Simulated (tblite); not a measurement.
**GFN2-xTB run of C3H7NSi (SMILES [SiH3]NC1C=C1)**

What is the energy change on altering one bond length of C3H7NSi at GFN2-xTB? 

The calculation is run with tblite 0.8.0.

21 further runs of the same task are left out: 21 set aside as unsound or not needed.

### Step 1. The structure to begin with

C3H7NSi: 12 atoms, total charge 0, spin state singlet. SMILES: `[SiH3]NC1C=C1`. The shape was relaxed beforehand at GFN2-xTB. This is one conformer, not always the lowest.

Bond lengths: Si1–N2 1.718 Å, N2–C3 1.431 Å, C3–C4 1.487 Å, C3–C5 1.501 Å, C4–C5 1.303 Å, Si1–H6 1.461 Å, Si1–H7 1.473 Å, Si1–H8 1.463 Å, N2–H9 1.009 Å, C3–H10 1.090 Å, C4–H11 1.063 Å, C5–H12 1.063 Å. Some angles: Si1–N2–C3 124.5°, N2–C3–C4 120.5°, N2–C3–C5 121.9°, C4–C3–C5 51.7°, C3–C4–C5 64.7°, C3–C5–C4 63.6°, Si1–N2–H9 117.7°, C3–N2–H9 111.7°, N2–Si1–H6 103.9°, N2–Si1–H7 115.4°.

### Step 2. Vibrational wavenumbers at GFN2-xTB

Contents of molecule.xyz:

```xyz
12

Si    -1.451216     0.362214     0.830847
N      0.232136     0.078021     1.025076
C      1.101298    -0.387471    -0.011873
C      0.543711    -0.876205    -1.300609
C      1.153863     0.274214    -1.358546
H     -1.894827     0.767236     2.162556
H     -1.806977     1.404957    -0.146631
H     -2.054716    -0.898119     0.396719
H      0.726576     0.638009     1.703971
H      2.003806    -0.841270     0.396517
H     -0.008296    -1.647482    -1.779565
H      1.454621     1.125906    -1.918483
```

Contents of calc.py:

```python
import json
import numpy as np
from tblite.interface import Calculator
from tblite.interface import symbols_to_numbers
from ase.data import atomic_masses

symbols = list(map(str, np.loadtxt("molecule.xyz", skiprows=2, usecols=0, dtype=str, ndmin=1)))
numbers = np.array(symbols_to_numbers(symbols))
positions = np.loadtxt("molecule.xyz", skiprows=2, usecols=(1, 2, 3), ndmin=2) / 0.529177210903

calculator = Calculator("GFN2-xTB", numbers, positions, charge=0, uhf=0)
calculator.set("verbosity", 0)
calculator.set("accuracy", 0.01)
res = calculator.singlepoint()
h = 0.005  # bohr
n = positions.size
H, D = np.zeros((n, n)), np.zeros((n, 3))
for a in range(n):
    g, d = [], []
    for sign in (1, -1):
        x = positions.ravel().copy()
        x[a] += sign * h
        calculator.update(x.reshape(-1, 3))
        y = calculator.singlepoint()
        g.append(y.get('gradient').ravel())
        d.append(y.get('dipole'))
    H[a], D[a] = (g[0] - g[1]) / (2 * h), (d[0] - d[1]) / (2 * h)
mass = np.repeat(atomic_masses[numbers], 3)
H = (H + H.T) / 2 / np.sqrt(np.outer(mass, mass))
# project out translations and rotations
com = positions - atomic_masses[numbers] @ positions / atomic_masses[numbers].sum()
T = [np.tile(v, len(numbers)) for v in np.eye(3)] + [np.cross(com, v).ravel() for v in np.eye(3)]
U, sv, _ = np.linalg.svd((np.array(T) * np.sqrt(mass)).T)
Q = U[:, (sv > 1e-3 * sv.max()).sum():]
w, V = np.linalg.eigh(Q.T @ H @ Q)
freq = np.sign(w) * np.sqrt(np.abs(w)) * 5140.487
inten = (((Q @ V).T / np.sqrt(mass)) @ D) ** 2
inten = inten.sum(axis=1) * 974.88
print(f"E = {res.get('energy'):.8f} Eh, max gradient {np.abs(res.get('gradient')).max():.2e} Eh/bohr")
print("mode   frequency/cm^-1   IR/(km/mol)")
for i, (v, s) in enumerate(zip(freq, inten), 1):
    print(f"{i:4d} {v:14.2f} {s:14.3f}")
zpe = freq[freq > 0].sum() / 2 / 219474.63
print(f"imaginary modes: {(freq < -10).sum()}, zero-point energy {zpe:.6f} Eh = {zpe * 27.211386:.4f} eV")
out = {k: np.asarray(res.get(k)).tolist() for k in ("energy", "gradient", "charges", "dipole", "orbital-energies", "orbital-occupations")}
out.update(symbols=symbols, positions=(positions * 0.529177210903).tolist(), frequencies=freq.tolist(), intensities=inten.tolist(), zpe=zpe)
json.dump(out, open("results.json", "w"))
```

Started as:

```bash
$ python calc.py
```

What it wrote:

```text
E = -14.56174190 Eh, max gradient 2.12e-05 Eh/bohr
mode   frequency/cm^-1   IR/(km/mol)
   1          59.66          0.617
   2         132.43          0.132
   3         175.90          1.596
   4         358.42         56.334
   5         455.77         24.258
   6         494.46         36.290
   7         575.79         59.942
   8         621.86         73.434
   9         693.75          1.557
  10         744.62         39.731
  11         758.28        206.234
  12         790.80        118.423
  13         821.64        132.731
  14         833.82        347.667
  15         841.77         12.878
  16         923.30         14.713
  17         958.38          8.527
  18        1020.30          4.076
  19        1061.64         68.423
  20        1272.01         30.838
  21        1296.50        216.182
  22        1357.90         17.253
  23        1750.92         19.343
  24        2163.59        387.677
  25        2252.20        244.796
  26        2272.49        342.924
  27        2938.97         92.019
  28        3209.74         10.331
  29        3231.98          6.732
  30        3432.81          5.496
imaginary modes: 0, zero-point energy 0.085435 Eh = 2.3248 eV
```

It took 0.61 s on 1 thread of Intel Xeon at 2.70GHz, shared host.

### Step 3. The distorted shape: energy and forces at GFN2-xTB

Contents of geom.xyz:

```xyz
12

Si    -1.285877     0.594129     0.974265
N      0.397283     0.309829     1.168875
C      1.266343    -0.155521     0.131705
C      0.708183    -0.644001    -1.156865
C      1.318193     0.506659    -1.214585
H     -1.729567     0.998489     2.306175
H     -1.642027     1.636909    -0.003155
H     -1.889127    -0.666331     0.540585
H      0.892073     0.869789     1.847635
H      2.168503    -0.609961     0.539925
H     -0.007620    -1.648200    -1.779340
H      1.620743     1.357459    -1.775035
```

Contents of run.py:

```python
import json
import numpy as np
from ase.io import read
from tblite.ase import TBLite
from ase.units import Debye

atoms = read("geom.xyz")
start = atoms.get_positions()

atoms.calc = TBLite(
    method="GFN2-xTB",
    multiplicity=1,
    accuracy=0.1,
    spin_polarization=1.0,
    verbosity=0,
)
print(f"Potential energy: {atoms.get_potential_energy():.6f} eV")
print(f"Dipole: {np.linalg.norm(atoms.get_dipole_moment()) / Debye:.4f} D")
for a, q in zip(atoms, atoms.get_charges()):
    print(f"{a.symbol}{a.index + 1} {q:+.4f}")
print("Forces (eV/angstrom):")
for a, F in zip(atoms, atoms.get_forces()):
    print(f"{a.symbol:<2} {F[0]:11.6f} {F[1]:11.6f} {F[2]:11.6f}")
json.dump(dict(energy=atoms.get_potential_energy(), forces=atoms.get_forces().tolist(), dipole=atoms.get_dipole_moment().tolist(), charges=atoms.get_charges().tolist(),
               symbols=atoms.get_chemical_symbols(), start=start.tolist(), final=atoms.positions.tolist()), open("results.json", "w"))
```

Started as:

```bash
$ python run.py
```

What it wrote:

```text
Potential energy: -395.279340 eV
Dipole: 1.2377 D
Si1 +0.4635
N2 -0.3423
C3 +0.0599
C4 -0.0288
C5 -0.0501
H6 -0.1156
H7 -0.1104
H8 -0.1031
H9 +0.1421
H10 +0.0103
H11 +0.0196
H12 +0.0547
Forces (eV/angstrom):
Si   -0.065613   -0.019843   -0.035909
N     0.102649   -0.007769   -0.055671
C    -0.221480   -0.250897    0.138348
C    -1.884241   -2.670423   -1.611868
C    -0.241547   -0.268769   -0.384887
H     0.005805    0.006720    0.004809
H     0.010398    0.002522    0.010870
H     0.010975    0.013687    0.008767
H     0.005422   -0.017290    0.008852
H     0.012161   -0.004235    0.011891
H     2.266513    3.200619    1.918275
H    -0.001041    0.015677   -0.013475
```

Run time: 0.82 s. Hardware: 1 thread of Intel Xeon at 2.70GHz, shared host.

### Step 4. What came out

At GFN2-xTB:

```
                                                          quantity         value
                                         first shape: total energy  -14.56174 Eh
                                        first shape: dipole moment        1.17 D
                                          first shape: HOMO energy      -9.70 eV
                                          first shape: LUMO energy      -5.92 eV
                                        first shape: HOMO–LUMO gap       3.78 eV
                             first shape: largest force on an atom    0.001 eV/Å
                           first shape: lowest harmonic wavenumber       60 cm⁻¹
                          first shape: highest harmonic wavenumber     3433 cm⁻¹
                                    first shape: zero-point energy  224.3 kJ/mol
                                     distorted shape: total energy  -14.52625 Eh
                                    distorted shape: dipole moment        1.24 D
                         distorted shape: largest force on an atom    4.366 eV/Å
energy change with the C4–H11 bond stretched from 1.063 to 1.381 Å      0.966 eV
```

**Reading.** With the C4–H11 bond stretched from 1.063 to 1.381 Å the energy rises by 0.97 eV (22.3 kcal/mol). All 30 modes (first shape) are real, so the shape is a minimum at this level.
